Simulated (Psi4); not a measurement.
# B2H4F2 (SMILES [BH2-]1[F+][BH2-][F+]1): CCSD(T)/cc-pVDZ

Aim: the vertical singlet–triplet gap of B2H4F2 at CCSD(T)/cc-pVDZ, from 2 runs. 

The results are computed with Psi4 1.11.

1 further run of the same task is left out (set aside as unsound or not needed).

## (1) Starting point

The species is B2H4F2 (8 atoms), meant as a singlet with charge 0. SMILES: `[BH2-]1[F+][BH2-][F+]1`. The coordinates come from a PBE0-D4/def2-TZVP relaxation.

Bond lengths: B1–F2 1.538 Å, F2–B3 1.538 Å, B1–F4 1.538 Å, B3–F4 1.538 Å, B1–H5 1.190 Å, B1–H6 1.190 Å, B3–H7 1.190 Å, B3–H8 1.190 Å. Some angles: B1–F2–B3 91.9°, F2–B1–F4 88.1°, F2–B3–F4 88.1°, B1–F4–B3 91.9°, F2–B1–H5 110.0°, F2–B1–H6 110.0°, F4–B1–H5 110.0°, F4–B1–H6 110.0°, F2–B3–H7 110.0°, F2–B3–H8 110.0°.

## (2) A single-point energy at CCSD(T)/cc-pVDZ

File b2f2h4.xyz:

```xyz
8
B2F2H4
B     -0.488000     0.947300    -0.293800
F      0.637300     0.536000     0.670600
B      0.488000    -0.947200     0.293900
F     -0.636800    -0.535900    -0.671100
H     -0.036000     1.557300    -1.210300
H     -1.440200     1.308400     0.322000
H      1.440200    -1.309100    -0.321600
H      0.035400    -1.556800     1.210300
```

File calc.py:

```python
import psi4

psi4.set_memory(2200000000)
psi4.set_num_threads(1)
psi4.core.set_output_file('output.dat', False)

with open('b2f2h4.xyz') as f:
    atoms = ''.join(f.readlines()[2:])
mol = psi4.geometry('0 1\n' + atoms + 'symmetry c1')

psi4.set_options({
    'basis': 'cc-pVDZ',
    'puream': True,
    'e_convergence': 1e-09,
    'd_convergence': 1e-08,
    'scf_type': 'pk',
    'num_frozen_docc': 4,
})

e = psi4.energy("ccsd(t)", molecule=mol)
print('E =', round(e, 9))
```

The run is started by

```bash
$ python calc.py
```

output.dat:

```text
[...]
  Running in c1 symmetry.
[...]
  Nuclear repulsion =  118.500675990828697
[...]
  Multiplicity = 1
[...]
  Nalpha       = 16
  Nbeta        = 16
[...]
    Number of basis functions: 76
[...]
   @RHF iter   1:  -250.60587206470674   -9.07983e-01   3.03204e-03 DIIS/ADIIS
[...]
   @RHF iter  10:  -250.63418328180418   -6.53699e-13   2.40716e-09 DIIS
[...]
    Orbital Energies [Eh]
    ---------------------
    Doubly Occupied:
       1A    -26.364738     2A    -26.364690     3A     -7.697695
       4A     -7.697671     5A     -1.702226     6A     -1.641549
       7A     -0.864646     8A     -0.864627     9A     -0.779004
      10A     -0.775273    11A     -0.712202    12A     -0.684651
      13A     -0.635593    14A     -0.571636    15A     -0.516901
      16A     -0.480718
[...]
  @RHF Final Energy:  -250.63418328180418
   => Energetics <=
    Nuclear Repulsion Energy =            118.5006759908286966
    One-Electron Energy =                -581.5620730962732523
    Two-Electron Energy =                 212.4272138236403578
    Total Energy =                       -250.6341832818041837
[...]
 Multipole Moments:
 ------------------------------------------------------------------------------------
     Multipole            Electronic (a.u.)      Nuclear  (a.u.)        Total (a.u.)
 ------------------------------------------------------------------------------------
 L = 1.  Multiply by 2.5417464519 to convert [e a0] to [Debye]
 Dipole X            :          0.0009771           -0.0010280           -0.0000510
 Dipole Y            :          0.0006409           -0.0003753            0.0002657
 Dipole Z            :         -0.0005186            0.0007458            0.0002271
 Magnitude           :                                                    0.0003532
[...]
      * MP2 total energy                      = -251.201121925907245
[...]
      * CCSD total energy                     = -251.234234316042233
[...]
      * CCSD(T) total energy                  = -251.246050606724907
```

On the terminal:

```text
E = -251.246050607
```

Run time: 23 s. Hardware: 1 thread of AMD EPYC 7R32 (Zen 2), shared host; peak memory 0.44 GiB.

## (3) The triplet at the same level

File b2f2h4_ase.py:

```python
import numpy as np
from ase.calculators.psi4 import Psi4
from ase import Atoms

a = Atoms(['B', 'F', 'B', 'F', 'H', 'H', 'H', 'H'], positions=[
    [-0.488000, 0.947300, -0.293800],
    [0.637300, 0.536000, 0.670600],
    [0.488000, -0.947200, 0.293900],
    [-0.636800, -0.535900, -0.671100],
    [-0.036000, 1.557300, -1.210300],
    [-1.440200, 1.308400, 0.322000],
    [1.440200, -1.309100, -0.321600],
    [0.035400, -1.556800, 1.210300],
])
calc = Psi4(atoms=a, method='ccsd(t)', basis='cc-pVDZ', memory='2200MB', num_threads=1, charge=0, multiplicity=3, label='calc', reference='uhf')
calc.psi4.set_options({'puream': True, 'e_convergence': 1e-09, 'd_convergence': 1e-08, 'scf_type': 'pk', 'num_frozen_docc': 4, 'maxiter': 100})
a.calc = calc

print(f'energy: {a.get_potential_energy():.6f} eV')
```

The run is started by

```bash
$ python b2f2h4_ase.py
```

calc.dat:

```text
[...]
  Running in c1 symmetry.
[...]
  Nuclear repulsion =  118.500675990828697
[...]
  Multiplicity = 3
[...]
  Nalpha       = 17
  Nbeta        = 15
[...]
    Number of basis functions: 76
[...]
   @UHF iter   1:  -250.23712671329758   -5.39237e-01   2.77609e-03 ADIIS/DIIS
[...]
   @UHF iter  16:  -250.26742645105449   -1.62004e-12   6.08276e-09 DIIS
[...]
   @S^2 Observed:                2.016669239E+00
[...]
    Orbital Energies [Eh]
    ---------------------
    Alpha Occupied:
       1A    -26.399685     2A    -26.399657     3A     -7.705537
       4A     -7.705439     5A     -1.732298     6A     -1.673546
       7A     -0.890296     8A     -0.886867     9A     -0.814902
      10A     -0.795063    11A     -0.748069    12A     -0.708362
      13A     -0.697498    14A     -0.612346    15A     -0.578651
      16A     -0.541678    17A     -0.109580
    Alpha Virtual:
      18A      0.156251    19A      0.184780    20A      0.237143
      21A      0.266881    22A      0.270164    23A      0.311944
      24A      0.324277    25A      0.344343    26A      0.441513
[...]
  @UHF Final Energy:  -250.26742645105449
   => Energetics <=
    Nuclear Repulsion Energy =            118.5006759908286966
    One-Electron Energy =                -580.8158404532246095
    Two-Electron Energy =                 212.0477380113414085
    Total Energy =                       -250.2674264510544901
  UHF NO Occupations:
  HONO-2 :   15  A 1.9977955
  HONO-1 :   16  A 1.0000000
  HONO-0 :   17  A 1.0000000
  LUNO+0 :   18  A 0.0022045
  LUNO+1 :   19  A 0.0017227
[...]
 Multipole Moments:
 ------------------------------------------------------------------------------------
     Multipole            Electronic (a.u.)      Nuclear  (a.u.)        Total (a.u.)
 ------------------------------------------------------------------------------------
 L = 1.  Multiply by 2.5417464519 to convert [e a0] to [Debye]
 Dipole X            :          0.0012009           -0.0010280            0.0001729
 Dipole Y            :         -0.0003352           -0.0003753           -0.0007104
 Dipole Z            :         -0.0004425            0.0007458            0.0003033
 Magnitude           :                                                    0.0007916
[...]
      * MP2 total energy                      = -250.901818308461372
[...]
      * CCSD total energy                     = -250.920569211971042
[...]
      * CCSD(T) total energy                     = -250.945760266238466
```

Standard output:

```text
energy: -6828.581954 eV
```

Wall time 89 s (1 thread of AMD EPYC 7R32 (Zen 2), shared host); peak memory 0.45 GiB.

## (4) What came out

Level: CCSD(T)/cc-pVDZ, 4 core orbitals frozen.

| quantity | value |
| --- | --- |
| singlet: total energy | -251.24605 Eh |
| singlet: HOMO energy (Hartree–Fock orbitals) | -13.08 eV |
| singlet: LUMO energy (Hartree–Fock orbitals) | 4.19 eV |
| singlet: HOMO–LUMO gap (Hartree–Fock orbitals) | 17.27 eV |
| singlet: correlation energy (4 core orbitals frozen) | -611.9 mEh |
| singlet: (T) correction | -11.82 mEh |
| singlet: T1 diagnostic | 0.011 |
| triplet: total energy | -250.94576 Eh |
| triplet: HOMO energy (Hartree–Fock orbitals) (highest over α and β) | -2.98 eV |
| triplet: correlation energy (4 core orbitals frozen) | -678.3 mEh |
| triplet: (T) correction | -25.19 mEh |
| triplet: ⟨S²⟩ of the reference determinant | 2.017 |
| triplet: T1 diagnostic | 0.024 |
| vertical energy of the triplet above the singlet | 8.171 eV |

In words: At this shape the triplet lies 8.17 eV (188 kcal/mol) above the singlet. The triples (singlet) make up 1.9 % of the correlation energy. The triples (triplet) make up 3.7 % of the correlation energy.
